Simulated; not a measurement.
# An O vacancy in anatase TiO2, 107 atoms, charge +2, part 4 of 4

unnamed code, PAW. Earlier steps stand in the parts before.

### 5 HSE06 on the same atoms

File in.yaml:

```yaml
crystal:
  lattice:
    - [11.311282, 0.000005, -0.000027]
    - [0.000005, 11.311282, -0.000027]
    - [-0.000023, -0.000023, 9.548388]
  atoms:
    - { symbol: Ti, position: [0.000158, 0.000010, 0.999227] }
    - { symbol: Ti, position: [0.000172, 0.329581, 0.997960] }
    - { symbol: Ti, position: [0.000142, 0.670450, 0.997936] }
    - { symbol: Ti, position: [0.333185, 0.000002, 0.997763] }
    - { symbol: Ti, position: [0.333487, 0.329310, 0.997209] }
    - { symbol: Ti, position: [0.333486, 0.670663, 0.997159] }
    - { symbol: Ti, position: [0.667429, 0.000012, 0.000201] }
    - { symbol: Ti, position: [0.665913, 0.330754, 0.998531] }
    - { symbol: Ti, position: [0.665876, 0.669280, 0.998543] }
    - { symbol: Ti, position: [0.000402, 0.166067, 0.251078] }
    - { symbol: Ti, position: [0.005806, 0.500046, 0.239045] }
    - { symbol: Ti, position: [0.000473, 0.834007, 0.251072] }
    - { symbol: Ti, position: [0.333548, 0.165782, 0.249119] }
    - { symbol: Ti, position: [0.315107, 0.500019, 0.231645] }
    - { symbol: Ti, position: [0.333606, 0.834207, 0.249092] }
    - { symbol: Ti, position: [0.665550, 0.166451, 0.250955] }
    - { symbol: Ti, position: [0.691035, 0.500031, 0.235490] }
    - { symbol: Ti, position: [0.665619, 0.833628, 0.250953] }
    - { symbol: Ti, position: [0.166153, 0.000014, 0.749214] }
    - { symbol: Ti, position: [0.167696, 0.330752, 0.750872] }
    - { symbol: Ti, position: [0.167664, 0.669267, 0.750882] }
    - { symbol: Ti, position: [0.500376, 0.000025, 0.751697] }
    - { symbol: Ti, position: [0.500080, 0.329323, 0.752292] }
    - { symbol: Ti, position: [0.500081, 0.670758, 0.752238] }
    - { symbol: Ti, position: [0.833423, 0.000013, 0.750187] }
    - { symbol: Ti, position: [0.833421, 0.329578, 0.751461] }
    - { symbol: Ti, position: [0.833390, 0.670437, 0.751442] }
    - { symbol: Ti, position: [0.167944, 0.166405, 0.498465] }
    - { symbol: Ti, position: [0.142531, 0.499993, 0.513900] }
    - { symbol: Ti, position: [0.168007, 0.833567, 0.498464] }
    - { symbol: Ti, position: [0.499968, 0.165807, 0.500343] }
    - { symbol: Ti, position: [0.518363, 0.500004, 0.517923] }
    - { symbol: Ti, position: [0.500022, 0.834250, 0.500314] }
    - { symbol: Ti, position: [0.833090, 0.166022, 0.498339] }
    - { symbol: Ti, position: [0.827689, 0.499988, 0.510330] }
    - { symbol: Ti, position: [0.833157, 0.833967, 0.498334] }
    - { symbol: O, position: [0.998678, 0.000018, 0.208717] }
    - { symbol: O, position: [0.005674, 0.333787, 0.206819] }
    - { symbol: O, position: [0.005727, 0.666248, 0.206834] }
    - { symbol: O, position: [0.333477, 0.000014, 0.206929] }
    - { symbol: O, position: [0.328399, 0.332602, 0.201674] }
    - { symbol: O, position: [0.328398, 0.667416, 0.201716] }
    - { symbol: O, position: [0.665849, 0.000012, 0.209063] }
    - { symbol: O, position: [0.657662, 0.337089, 0.208115] }
    - { symbol: O, position: [0.657583, 0.662941, 0.208080] }
    - { symbol: O, position: [0.000409, 0.170956, 0.457757] }
    - { symbol: O, position: [0.991756, 0.500002, 0.464465] }
    - { symbol: O, position: [0.000439, 0.829148, 0.457779] }
    - { symbol: O, position: [0.334019, 0.167975, 0.457182] }
    - { symbol: O, position: [0.334042, 0.832064, 0.457181] }
    - { symbol: O, position: [0.666455, 0.164955, 0.457126] }
    - { symbol: O, position: [0.665920, 0.500026, 0.439752] }
    - { symbol: O, position: [0.666469, 0.835101, 0.457109] }
    - { symbol: O, position: [0.999559, 0.166252, 0.042582] }
    - { symbol: O, position: [0.004680, 0.500025, 0.041842] }
    - { symbol: O, position: [0.999562, 0.833794, 0.042585] }
    - { symbol: O, position: [0.334723, 0.165311, 0.040357] }
    - { symbol: O, position: [0.333369, 0.500040, 0.033742] }
    - { symbol: O, position: [0.334718, 0.834711, 0.040386] }
    - { symbol: O, position: [0.669385, 0.166876, 0.044057] }
    - { symbol: O, position: [0.673325, 0.500021, 0.036585] }
    - { symbol: O, position: [0.669451, 0.833174, 0.044053] }
    - { symbol: O, position: [0.999953, 0.999949, 0.792329] }
    - { symbol: O, position: [0.999331, 0.332863, 0.790903] }
    - { symbol: O, position: [0.999326, 0.667126, 0.790918] }
    - { symbol: O, position: [0.332532, 0.999992, 0.791674] }
    - { symbol: O, position: [0.333310, 0.332018, 0.790303] }
    - { symbol: O, position: [0.333309, 0.667935, 0.790289] }
    - { symbol: O, position: [0.667269, 0.999966, 0.792767] }
    - { symbol: O, position: [0.666958, 0.330533, 0.793552] }
    - { symbol: O, position: [0.666952, 0.669412, 0.793525] }
    - { symbol: O, position: [0.167100, 0.164964, 0.292305] }
    - { symbol: O, position: [0.167508, 0.500000, 0.309565] }
    - { symbol: O, position: [0.167114, 0.835031, 0.292289] }
    - { symbol: O, position: [0.499529, 0.167951, 0.292249] }
    - { symbol: O, position: [0.416360, 0.500014, 0.375157] }
    - { symbol: O, position: [0.499553, 0.832059, 0.292248] }
    - { symbol: O, position: [0.833126, 0.170872, 0.291633] }
    - { symbol: O, position: [0.841779, 0.500022, 0.284999] }
    - { symbol: O, position: [0.833156, 0.829079, 0.291653] }
    - { symbol: O, position: [0.166300, 0.000059, 0.956656] }
    - { symbol: O, position: [0.166622, 0.330644, 0.955898] }
    - { symbol: O, position: [0.166617, 0.669462, 0.955873] }
    - { symbol: O, position: [0.501032, 0.000034, 0.957773] }
    - { symbol: O, position: [0.500262, 0.332063, 0.959137] }
    - { symbol: O, position: [0.500261, 0.668034, 0.959123] }
    - { symbol: O, position: [0.833623, 0.000074, 0.957085] }
    - { symbol: O, position: [0.834242, 0.332903, 0.958490] }
    - { symbol: O, position: [0.834237, 0.667159, 0.958503] }
    - { symbol: O, position: [0.167709, 0.000014, 0.540354] }
    - { symbol: O, position: [0.175957, 0.337079, 0.541328] }
    - { symbol: O, position: [0.175876, 0.662942, 0.541295] }
    - { symbol: O, position: [0.500093, 0.000011, 0.542517] }
    - { symbol: O, position: [0.505272, 0.332577, 0.547744] }
    - { symbol: O, position: [0.505272, 0.667456, 0.547787] }
    - { symbol: O, position: [0.834895, 0.000009, 0.540699] }
    - { symbol: O, position: [0.827774, 0.333781, 0.542566] }
    - { symbol: O, position: [0.827828, 0.666237, 0.542576] }
    - { symbol: O, position: [0.164136, 0.166855, 0.705369] }
    - { symbol: O, position: [0.160232, 0.500004, 0.712804] }
    - { symbol: O, position: [0.164202, 0.833145, 0.705366] }
    - { symbol: O, position: [0.498819, 0.165301, 0.709063] }
    - { symbol: O, position: [0.500229, 0.499985, 0.715741] }
    - { symbol: O, position: [0.498811, 0.834729, 0.709092] }
    - { symbol: O, position: [0.834026, 0.166231, 0.706824] }
    - { symbol: O, position: [0.828858, 0.500002, 0.707547] }
    - { symbol: O, position: [0.834026, 0.833771, 0.706824] }
  symmetry: { detect: false }
kpoints:
  mp_grid: { grid: [1, 1, 1], shift: [0.25, 0.25, 0.25] }
hamiltonian:
  xc: hse06
total_charge: 2
scf:
  occupations: { method: fermi_dirac, width: 0.01 }
output:
  forces: true
  eigenvalues: true
  populations: true
  charged_corrections: { epsilon: 40 }
  eigenstates: { kpoints: [[0.25, 0.25, 0.25]], e_range: [-6.0, 6.0], localisation: true }
  write_density: true
  write_potential: true
  elf: true
  volumetric_format: npy
```

Started as:

```
dft run in.yaml --threads 4 --pin off --max-ram 42750MiB --runs-dir r --events-out ev --progress --plain --backend cuda --devices 0, --max-vram 37GiB
```

The program printed:

```text
Pseudopotentials: kind: paw
Functional definition: HSE06
  parameter a = 0.25
  parameter omega = 0.11/bohr
  exchange = pbe_x - a*pbe_x_sr(omega) + a*exact_x_sr(omega)
  correlation = pbe_c
Crystal: 107 atoms, lattice volume = 1221.669 Å³
Basis set: ecut = 420 eV, 23803 PW (Γ), exchange–correlation on 160×160×128 points (8 copies of the dense FFT grid, shifted against one another)
Bands: 535, of which v1, the nominal top of the filled ones, is band 428 counted from 1 (427 counted from 0)
Symmetry: 1 space group operations
k-points: 1
Non-local potential: Ti, projectors of the file, l = 0: 3, l = 1: 2, l = 2: 3, l = 3: 1
Non-local potential: O, projectors of the file, l = 0: 2, l = 1: 2, l = 2: 1
PAW form: soft (Blöchl's): semilocal exchange-correlation on the pseudo side does not see the compensation charge
PAW frozen core: Ti, regenerated for the run's functional, and the local potential with it (the file was generated under x = pbe(κ = 0.804, μ = 0.2195149727645171), c = pbe(β = 0.06672455060314922))
PAW frozen core: O, regenerated for the run's functional, and the local potential with it (the file was generated under x = pbe(κ = 0.804, μ = 0.2195149727645171), c = pbe(β = 0.06672455060314922))
PAW one-centre angular grid: Ti, 590 points (default); XC on 64 Gauss nodes
PAW one-centre angular grid: O, 110 points (default); XC on 96 Gauss nodes
Initial density: superposition of atomic densities (neutral atoms scaled as one to the charged cell's electrons: chi_scale 0, normalization atom), corrected by the library's trained network
Initial wavefunctions: pseudopotential atomic-orbital guess
Functional: x = pbe(κ = 0.804, μ = 0.2195149727645171), c = pbe(β = 0.06672455060314922), warm-up for x = pbe(κ = 0.804, μ = 0.2195149727645171) + 0.25 (exact − pbe) at short range (hse, ω = 0.20786987370883472 Å⁻¹), c = pbe(β = 0.06672455060314922); HSE06 as pw.x's `hse` composes it (authors' and Libxc's form: `xc: wpbeh`)
SCF iter   1: F=—  HF=-130444.643425 eV  |F-HF|=—  |Δ(HF+E_count)|=         —  Δρ=5.06e-3  dr2=2.15e-1  ethr=1.77e-3  ⟨swp⟩=5.0  Hψ=2207  notcnv=0
preconditioner: auto → none  [insulator: Δε(μ)=2.605 eV  Ē_g=9.703 eV  σ=0.010 eV  W_gap=1.00  n_scr=346 (ndim 8)  ℏωp=25.3 eV  f_vac=0.106  D(μ)=0.00/eV (n_scr^D=0)]
SCF iter   2: F=—  HF=-130444.647281 eV  |F-HF|=—  |Δ(HF+E_count)|=   3.86e-3  Δρ=2.44e-3  dr2=1.20e-1  ethr=2.51e-5  ⟨swp⟩=12.0  Hψ=1814  notcnv=0  defer=8
SCF iter   3: F=—  HF=-130444.647656 eV  |F-HF|=—  |Δ(HF+E_count)|=   3.75e-4  Δρ=1.75e-3  dr2=8.13e-2  ethr=1.40e-5  ⟨swp⟩=13.0  Hψ=1688  notcnv=0  defer=8
SCF iter   4: F=—  HF=-130444.638175 eV  |F-HF|=—  |Δ(HF+E_count)|=   9.48e-3  Δρ=8.50e-4  dr2=8.83e-3  ethr=9.50e-6  ⟨swp⟩=9.0  Hψ=1182  notcnv=0  defer=4
SCF iter   5: F=—  HF=-130444.640492 eV  |F-HF|=—  |Δ(HF+E_count)|=   2.32e-3  Δρ=4.71e-4  dr2=2.92e-3  ethr=1.03e-6  ⟨swp⟩=9.0  Hψ=1704  notcnv=0  defer=3
SCF iter   6: F=-130444.640346 eV  HF=-130444.640597 eV  |F-HF|=2.52e-4  |Δ(HF+E_count)|=   1.05e-4  Δρ=1.53e-4  dr2=3.89e-4  ethr=3.41e-7  ⟨swp⟩=7.0  Hψ=1296  notcnv=0  defer=2
SCF 1 stopped early in 6 iterations: F = -130444.640346 eV  dr2 = 3.89e-4
Initial density: handed on by an earlier stage of this run
Initial wavefunctions: those handed on with the density
Functional: x = pbe(κ = 0.804, μ = 0.2195149727645171) + 0.25 (exact − pbe) at short range (hse, ω = 0.20786987370883472 Å⁻¹), c = pbe(β = 0.06672455060314922); HSE06 as pw.x's `hse` composes it (authors' and Libxc's form: `xc: wpbeh`)
Exchange kernel: α = 0.2500, screened, ω = 0.2079 Å⁻¹, Wigner–Seitz truncation, v(0) = 932.1254 eV·Å³, q-mesh 1×1×1, nearest image of the exchange supercell L = 9.55 Å, pair-density grid 60×60×48, without the augmentation charges, whose exchange is taken in its separable form (sized by the pseudopotential files, 80×80×64 at the most), smooth part of the exchange summed in real space on grids 56×64 [...]
Frozen-core exchange: fock
SCF iter   1: F=—  HF=-130422.890608 eV  |F-HF|=—  |Δ(HF+E_count)|=         —  Δρ=3.27e-2  dr2=1.80e1  ethr=4.55e-7  ⟨swp⟩=8.0  Hψ=3033  notcnv=0
preconditioner: auto → none  [insulator: Δε(μ)=4.918 eV  Ē_g=12.714 eV  σ=0.010 eV  W_gap=1.00  n_scr=346 (ndim 8)  ℏωp=25.3 eV  f_vac=0.109  D(μ)=0.00/eV (n_scr^D=0)]
SCF iter   2: F=—  HF=-130420.459103 eV  |F-HF|=—  |Δ(HF+E_count)|=    2.43e0  Δρ=3.18e-2  dr2=1.20e1  ethr=4.55e-7  ⟨swp⟩=7.0  Hψ=2923  notcnv=0
SCF iter   3: F=—  HF=-130417.940661 eV  |F-HF|=—  |Δ(HF+E_count)|=    2.52e0  Δρ=4.49e-3  dr2=3.28e-1  ethr=4.55e-7  ⟨swp⟩=6.0  Hψ=2582  notcnv=0
SCF iter   4: F=—  HF=-130418.783073 eV  |F-HF|=—  |Δ(HF+E_count)|=   8.42e-1  Δρ=4.11e-3  dr2=2.86e-1  ethr=4.55e-7  ⟨swp⟩=6.0  Hψ=2463  notcnv=0
SCF iter   5: F=—  HF=-130418.710860 eV  |F-HF|=—  |Δ(HF+E_count)|=   7.22e-2  Δρ=1.01e-3  dr2=1.71e-2  ethr=4.55e-7  ⟨swp⟩=6.0  Hψ=2371  notcnv=0
SCF iter   6: F=—  HF=-130418.717934 eV  |F-HF|=—  |Δ(HF+E_count)|=   7.07e-3  Δρ=6.42e-4  dr2=2.59e-3  ethr=4.55e-7  ⟨swp⟩=6.0  Hψ=2023  notcnv=0
SCF iter   7: F=—  HF=-130418.717248 eV  |F-HF|=—  |Δ(HF+E_count)|=   6.86e-4  Δρ=2.57e-4  dr2=7.28e-4  ethr=2.89e-7  ⟨swp⟩=2.0  Hψ=963  notcnv=0
iter 8 solved again at ethr=1.16e-9 eV; its pass at ethr=7.21e-8 eV (dr2=9.94e-6 eV) is discarded
SCF iter   8: F=-130418.717120 eV  HF=-130418.717124 eV  |F-HF|=4.37e-6  |Δ(HF+E_count)|=   1.23e-4  Δρ=3.87e-5  dr2=1.22e-4  ethr=1.16e-9  ⟨swp⟩=4.0  Hψ=2609  notcnv=0
SCF 2 stopped early in 8 iterations: F = -130418.717120 eV  dr2 = 1.22e-4
  Residual-converged pass: ⟨swp⟩=3.0  Hψ=1384  notcnv=0  max |occ|·‖R‖ = 5.6e-6 eV (tolerance 6.7e-6 eV)  dr2=1.22e-4  dr2_onsite=1.30e-6  max |Δocc| = 0.0e0
hybrid outer 1: dexx = +9.510e-1 eV, tail = 1.67e-3 eV
SCF iter   1: F=—  HF=-130418.702228 eV  |F-HF|=—  |Δ(HF+E_count)|=         —  Δρ=2.06e-4  dr2=6.62e-4  ethr=9.74e-7  ⟨swp⟩=10.0  Hψ=1599  notcnv=0
preconditioner: auto → none  [insulator: Δε(μ)=4.152 eV  Ē_g=11.996 eV  σ=0.010 eV  W_gap=1.00  n_scr=346 (ndim 8)  ℏωp=25.3 eV  f_vac=0.111  D(μ)=0.00/eV (n_scr^D=0)]
SCF iter   2: F=—  HF=-130418.702071 eV  |F-HF|=—  |Δ(HF+E_count)|=   1.57e-4  Δρ=5.47e-5  dr2=3.43e-5  ethr=7.53e-8  ⟨swp⟩=3.0  Hψ=1182  notcnv=0
SCF iter   3: F=—  HF=-130418.702149 eV  |F-HF|=—  |Δ(HF+E_count)|=   7.82e-5  Δρ=4.54e-5  dr2=1.78e-5  ethr=2.84e-9  ⟨swp⟩=7.0  Hψ=1871  notcnv=0
SCF iter   4: F=—  HF=-130418.702145 eV  |F-HF|=—  |Δ(HF+E_count)|=   4.27e-6  Δρ=1.13e-5  dr2=1.71e-6  ethr=2.00e-9  ⟨swp⟩=4.0  Hψ=1155  notcnv=0
SCF iter   5: F=—  HF=-130418.702149 eV  |F-HF|=—  |Δ(HF+E_count)|=   4.35e-6  Δρ=1.19e-5  dr2=1.84e-6  ethr=1.40e-10  ⟨swp⟩=9.0  Hψ=1864  notcnv=0
SCF iter   6: F=—  HF=-130418.702149 eV  |F-HF|=—  |Δ(HF+E_count)|=   3.73e-7  Δρ=3.97e-6  dr2=3.18e-7  ethr=1.40e-10  ⟨swp⟩=4.0  Hψ=1242  notcnv=0
SCF iter   7: F=—  HF=-130418.702148 eV  |F-HF|=—  |Δ(HF+E_count)|=   6.39e-8  Δρ=1.42e-6  dr2=4.17e-8  ethr=3.29e-11  ⟨swp⟩=4.0  Hψ=1105  notcnv=0
SCF iter   8: F=—  HF=-130418.702149 eV  |F-HF|=—  |Δ(HF+E_count)|=   3.21e-7  Δρ=2.38e-6  dr2=6.68e-8  ethr=6.55e-12 (applied; sched 1.24e-12)  ⟨swp⟩=10.0  Hψ=1881  notcnv=0  defer=3
SCF iter   9: F=-130418.702149 eV  HF=-130418.702149 eV  |F-HF|=4.42e-9  |Δ(HF+E_count)|=   1.45e-8  Δρ=7.16e-7  dr2=1.14e-8  ethr=1.24e-11 (applied; sched 1.24e-12)  ⟨swp⟩=3.0  Hψ=1030  notcnv=0
SCF 3 converged in 9 iterations: F = -130418.702149 eV  dr2 = 1.14e-8
  Residual-converged pass: ⟨swp⟩=3.0  Hψ=1037  notcnv=0  max |occ|·‖R‖ = 2.5e-6 eV (tolerance 3.3e-6 eV)  dr2=1.17e-8  dr2_onsite=3.90e-10  max |Δocc| = 0.0e0
hybrid outer 2: dexx = +1.109e-4 eV, tail = 4.03e-7 eV, Δε = 9.33e-3 eV (about 1.53e-4 eV left of the loop's levels), ΔF = 3.15e-2 eV/Å (tail 2.29e-3)
SCF iter   1: F=—  HF=-130418.702154 eV  |F-HF|=—  |Δ(HF+E_count)|=         —  Δρ=3.58e-6  dr2=2.01e-7  ethr=2.35e-10  ⟨swp⟩=20.0  Hψ=2136  notcnv=2
preconditioner: auto → none  [insulator: Δε(μ)=4.149 eV  Ē_g=11.992 eV  σ=0.010 eV  W_gap=1.00  n_scr=346 (ndim 8)  ℏωp=25.3 eV  f_vac=0.111  D(μ)=0.00/eV (n_scr^D=0)]
SCF iter   2: F=—  HF=-130418.702154 eV  |F-HF|=—  |Δ(HF+E_count)|=   5.13e-8  Δρ=1.07e-6  dr2=2.50e-8  ethr=2.17e-11  ⟨swp⟩=3.0  Hψ=1123  notcnv=0
SCF iter   3: F=-130418.702154 eV  HF=-130418.702154 eV  |F-HF|=7.95e-9  |Δ(HF+E_count)|=   4.61e-8  Δρ=9.50e-7  dr2=9.85e-9  ethr=6.62e-12 (applied; sched 1.62e-12)  ⟨swp⟩=13.0  Hψ=1701  notcnv=0  defer=5
SCF 4 converged in 3 iterations: F = -130418.702154 eV  dr2 = 9.85e-9
  Residual-converged pass: ⟨swp⟩=2.0  Hψ=963  notcnv=0  max |occ|·‖R‖ = 2.4e-6 eV (tolerance 2.4e-6 eV)  dr2=9.95e-9  dr2_onsite=6.97e-10  max |Δocc| = 0.0e0
[... from here the SCF cycle lines were not kept, up to the last twenty ...]
hybrid outer 3: dexx = +6.866e-8 eV, tail = 2.13e-8 eV, Δε = 6.86e-5 eV (about 1.54e-5 eV left of the loop's levels), ΔF = 2.68e-4 eV/Å (tail 2.49e-4)
NSCF: frozen V_eff on 1 k-points
hybrid SCF converged: 3 outer / 20 inner (+6 warm-up), last move |dexx| = 6.87e-8 eV, tail = 2.13e-8 eV
Stability not checked: this state was not tested for a lower state beside it, because the functional holds exact exchange (a hybrid, or Hartree-Fock), whose exchange loop this test does not read (fock_operator; see scf.lower_state_search)
Free energy (F): -130418.702154 eV
Harris-Foulkes:  -130418.702154 eV  (|F-HF|=7.95e-9)
Internal energy: -130418.702154 eV  (E = F + TS)
E sigma→0 (E₀):  -130418.702154 eV
Fermi energy:    8.277824 eV
--- Per-component energies (eV) ---
  E_band       = -10285.425834
  E_kinetic    = 22331.959650
  E_local      = -64460.852734  (includes V_loc(G=0)·N_el)
  E_nonlocal   = 3291.696337
  E_hartree    = 24997.108755
  E_xc         = -7070.175079
  E_vxc        = -8874.533011  (∫ρ·V_xc dr)
  E_exx        = -2806.864955  (= α·E_x^exact, valence–valence)
  E_paw        = -47702.678089  (= ΣΔE_a)
  E_vpaw       = -6954.369275  (= ΣTr[D̂ρ^β])
  E_aug_tail   = 0.176814  (compensation charges beyond the density's cutoff)
  E_ewald      = -58990.990240
  E_core_change = -8.082620  (= ΣΔE_core)
  E_smearing   = -0.000000  (= −TS)
  E_closure    = 0.000005  (closes the sum)
  E_deformation_potential = 34.591050  (in the stress; not in F)
  Σ components = -130418.702154   (vs F -130418.702154, Δ=-1.46e-11)
--- Forces (eV/Å), atoms counted from 1 ---
  atom   1  Ti    -0.00756557     0.00064083    -0.01486935
  atom   2  Ti    -0.01365512    -0.05179231     0.00135098
[... 11 atoms left out ...]
  atom  14  Ti     0.16119610     0.00065334     0.14184155
[... 14 atoms left out ...]
  atom  29  Ti    -0.16571926    -0.00008553     0.02072706
[... 2 atoms left out ...]
  atom  32  Ti    -0.16210641    -0.00075714    -0.14114854
[... 22 atoms left out ...]
  atom  55  O      0.00140641     0.00042985     0.23503906
[... 2 atoms left out ...]
  atom  58  O     -0.04117507    -0.00126427     0.23468048
[... 2 atoms left out ...]
  atom  61  O      0.00100849     0.00000791     0.22758006
[... 11 atoms left out ...]
  atom  73  O      0.03969838    -0.00016126     0.02183922
[... 2 atoms left out ...]
  atom  76  O     -0.00017542    -0.00001963    -0.00040920
[... 14 atoms left out ...]
  atom  91  O     -0.06512620     0.12159056     0.13052263
  atom  92  O     -0.06317388    -0.12162080     0.13105240
[... 1 atom left out ...]
  atom  94  O      0.00151622     0.05924369     0.19291537
  atom  95  O      0.00178301    -0.05956855     0.19077194
[... 4 atoms left out ...]
  atom 100  O     -0.00069418     0.00000507    -0.22738145
[... 2 atoms left out ...]
  atom 103  O      0.04030195     0.00130489    -0.23560977
[... 2 atoms left out ...]
  atom 106  O     -0.00180652    -0.00038488    -0.23447439
[... 1 atom left out ...]
  max |Σ_I F_I| component: 7.62e-5 eV/Å
--- Charged-cell corrections in eV (Makov–Payne, q = +2.000 e, ε = 40.000) ---
  F (periodic)     = -130418.702154  (uncorrected; the corrections below are reported, never added to it)
  E_corr1          = +0.189238  (monopole, q²α_M/2εL)
  F Makov-Payne    = -130418.512916  (F + E_corr1; no measured alignment; for a localised charge, not one spread in a band: unchecked)
--- Band table (eV) ---
  k-point 0: bands = [... 416 lower levels ..., "5.8771", "5.9067", "5.9182", "5.9502", "5.9669", "5.9982", "6.0221", "6.0490", "6.0670", "6.0817", "6.1681", "6.2032", "10.3521", "10.4869", "10.7231", "10.8012", "10.8563", "10.8780", "10.9296", "10.9334", "10.9604", "10.9879", "11.0064", "11.0269", ... 95 higher levels ...]
--- Löwdin populations: 107 sites ---
  site symbol       q [e]
     0     Ti     10.4439
     1     Ti     10.4507
[... 11 atoms left out ...]
    13     Ti     10.4921
[... 14 atoms left out ...]
    28     Ti     10.4821
[... 2 atoms left out ...]
    31     Ti     10.4921
[... 40 atoms left out ...]
    72      O      6.7038
[... 2 atoms left out ...]
    75      O      6.6477
[... 14 atoms left out ...]
    90      O      6.7375
    91      O      6.7375
[... 1 atom left out ...]
    93      O      6.7186
    94      O      6.7187
[... 12 atoms left out ...]
  spilling = 0.003932 (of n_electrons = 856.000000)
```

Wall time 97 s (1 × NVIDIA H100 80GB HBM3 with 4 threads of AMD EPYC 7R13, shared host); peak host memory 4.5 GiB.

At the single k point (¼, ¼, ¼) the filled levels end at 6.203 eV and the empty ones begin at 10.352 eV, a spacing of 4.15 eV. This point lies off Γ, so the spacing can exceed the gap by much.

The states next to the gap (eigenstates.tsv), from the top filled level:

```tsv
level (eV)	spin	filling	atoms sharing it	main element	its share	largest atom
-0.18	both	2.00	50.7	O	0.95	–
-0.15	both	2.00	35.5	O	0.96	–
-0.14	both	2.00	38.5	O	0.96	–
-0.12	both	2.00	41.9	O	0.95	–
-0.04	both	2.00	59.1	O	0.95	–
0.00	both	2.00	66.7	O	0.95	–
4.15	both	0.00	52.5	Ti	0.79	–
4.28	both	0.00	48.8	Ti	0.81	–
```

### 6 Results

This closing draws on all 4 parts.

```
                   level        time  top filled to lowest empty (eV)
      PBEsol, relaxation  19 s (GPU)                             2.60
                   HSE06  84 s (GPU)                             4.14
HSE06, at the band's top  97 s (GPU)                             4.15
```

```
                   quantity                             value
                 relaxation  7 recorded steps, 4.19 eV gained
              largest shift                      0.61 Å (O76)
barrier forwards, backwards                     0.02, 0.02 eV
                       jump                       O by 1.23 Å
            band iterations                                 5
    top less start by HSE06                          -0.01 eV
```

Relaxation gains 4.19 eV, with shifts up to 0.61 Å (O76). The PBEsol barrier is 0.02 eV forwards and 0.02 eV back, about 1 times kT at 300 K, without charge corrections. The cell's size and k points aren't converged for it. The top is a first-order saddle. On the same two geometries HSE06 gives -0.01 eV. At the same k points, PBEsol gives a spacing 1.54 eV smaller than the 4.14 eV of HSE06. In a defect cell this spacing can involve defect levels, so it need not be the gap.
